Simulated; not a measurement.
# CH5AlGeO (SMILES O=[CH][GeH2][AlH2]) at PBE0/cc-pVDZ

Aim: the vertical singlet–triplet gap of CH5AlGeO at PBE0/cc-pVDZ, from 2 runs. 

The results are computed with an electronic-structure code.

72 further runs of the same task are left out: 72 set aside as unsound or not needed. Runs told in other sessions of the task aren't counted.

### Step 1. The structure to begin with

CH5AlGeO: 9 atoms, total charge 0, spin state singlet. SMILES: `O=[CH][GeH2][AlH2]`. Geometry: relaxed at PBE0-D4/def2-TZVP. This is one conformer, not always the lowest.

Bond lengths: O1–C2 1.199 Å, C2–Ge3 2.013 Å, Ge3–Al4 2.482 Å, C2–H5 1.116 Å, Ge3–H6 1.538 Å, Ge3–H7 1.545 Å, Al4–H8 1.586 Å, Al4–H9 1.585 Å. Some angles: O1–C2–Ge3 123.2°, C2–Ge3–Al4 109.4°, O1–C2–H5 120.0°, Ge3–C2–H5 116.8°, C2–Ge3–H6 106.9°, C2–Ge3–H7 105.8°, Al4–Ge3–H6 114.6°, Al4–Ge3–H7 111.2°, Ge3–Al4–H8 118.5°, Ge3–Al4–H9 121.0°.

### Step 2. A single-point energy at PBE0/cc-pVDZ

input.yaml

```yaml
crystal:
  periodic: [false, false, false]
  atoms:
    - {symbol: O, position_ang: [-0.559900, 0.933700, -2.383700]}
    - {symbol: C, position_ang: [0.288100, 0.366900, -1.753500]}
    - {symbol: Ge, position_ang: [0.548000, 0.626500, 0.225200]}
    - {symbol: Al, position_ang: [-0.849600, -1.010200, 1.461300]}
    - {symbol: H, position_ang: [0.962400, -0.366200, -2.257100]}
    - {symbol: H, position_ang: [0.229300, 2.100100, 0.528800]}
    - {symbol: H, position_ang: [2.052000, 0.385500, 0.486200]}
    - {symbol: H, position_ang: [-0.703300, -2.549400, 1.107400]}
    - {symbol: H, position_ang: [-1.878600, -0.533100, 2.568200]}
basis:
  gaussian:
    orbitals: cc-pVDZ
magnetization:
  spin_polarized: false
output: {orbitals: {seedname: orbitals}}
hamiltonian:
  xc: {name: PBE0}
accuracy: high
```

Launch:

```sh
$ dft run input.yaml --threads 1 --pin off --max-ram 2610MiB --events-out events.jsonl --progress --plain --runs-dir runs
```

What it wrote:

```text
Warning: RAYON_NUM_THREADS=1 ignored (pool sized by the plan → 1); use --threads N
Functional definition: PBE0
  name "PBE0"
  parameter a = 0.25
  parameter kappa = 0.804
  parameter beta = 0.06672455060314922
  exchange = (1 - a)*pbe_x(kappa = kappa, mu = beta*pi^2/3) + a*exact_x
  correlation = pbe_c(beta = beta)
2242 factors; integrals over basis functions are off by at most 4.4e-9 eV
mean field evaluation 1: about -66261.7717 eV, gradient 3.7e1 eV
mean field evaluation 2: about -66233.3358 eV, gradient 1.1e2 eV
mean field evaluation 4: about -66264.6238 eV, gradient 4.8e0 eV
mean field evaluation 8: about -66264.8123 eV, gradient 7.1e-1 eV
mean field evaluation 16: about -66264.8136 eV, gradient 1.4e-4 eV
mean field -66264.81359446 eV, -2435.1869836924 hartree, gradient 5.1e-8 eV, S^2 0.000000; 0 other end points of the search recorded, 0 dependent functions left out
reference -66264.81359759 eV, -2435.1869838077 hartree; 32, 32 occupied and 66, 66 virtual orbitals, 2242 factors
Total energy: -66264.81359759 eV, -2435.1869838077 hartree
```

It took 14 s on 1 thread of Arm Neoverse V2, shared host; peak memory 0.4 GiB.

### Step 3. The triplet, same level

input.yaml, as its differences from that of step 2:

```diff
@@ -15,7 +15,9 @@
     orbitals: cc-pVDZ
+output: {orbitals: {seedname: orbitals}}
+accuracy: high
+total_charge: 0
 magnetization:
-  spin_polarized: false
-output: {orbitals: {seedname: orbitals}}
+  spin_polarized: true
+  initial_magnetization: 2
 hamiltonian:
   xc: {name: PBE0}
-accuracy: high
```

Launch:

```sh
$ dft run input.yaml --threads 1 --pin off --max-ram 2610MiB --events-out events.jsonl --progress --plain --runs-dir runs
```

What it wrote:

```text
Warning: RAYON_NUM_THREADS=1 ignored (pool sized by the plan → 1); use --threads N
Functional definition: PBE0
  name "PBE0"
  parameter a = 0.25
  parameter kappa = 0.804
  parameter beta = 0.06672455060314922
  exchange = (1 - a)*pbe_x(kappa = kappa, mu = beta*pi^2/3) + a*exact_x
  correlation = pbe_c(beta = beta)
2242 factors; integrals over basis functions are off by at most 4.4e-9 eV
mean field evaluation 1: about -66256.1156 eV, gradient 3.2e1 eV
mean field evaluation 2: about -66177.1800 eV, gradient 1.1e2 eV
mean field evaluation 4: about -66261.5563 eV, gradient 1.1e1 eV
mean field evaluation 8: about -66262.0776 eV, gradient 7.2e-1 eV
mean field evaluation 16: about -66262.2348 eV, gradient 1.6e-2 eV
mean field evaluation 32: about -66262.2348 eV, gradient 6.1e-7 eV
mean field -66262.23480658 eV, -2435.0922149858 hartree, gradient 9.6e-8 eV, S^2 2.014147; 2 other end points of the search recorded, 0 dependent functions left out
reference -66262.23480975 eV, -2435.0922151025 hartree; 33, 31 occupied and 65, 67 virtual orbitals, 2242 factors
Total energy: -66262.23480975 eV, -2435.0922151025 hartree
```

It took 35 s on 1 thread of Arm Neoverse V2, shared host; peak memory 0.58 GiB.

### Step 4. Results

Level: PBE0/cc-pVDZ.

| quantity | value |
| --- | --- |
| singlet: total energy | -2435.18698 Eh |
| singlet: HOMO energy | -6.63 eV |
| singlet: LUMO energy | -2.28 eV |
| singlet: HOMO–LUMO gap | 4.34 eV |
| triplet: total energy | -2435.09222 Eh |
| triplet: HOMO energy (highest over α and β) | -4.12 eV |
| triplet: ⟨S²⟩ | 2.014 |
| vertical energy of the triplet above the singlet | 2.579 eV |

What this shows: At this shape the triplet lies 2.58 eV (59 kcal/mol) above the singlet.
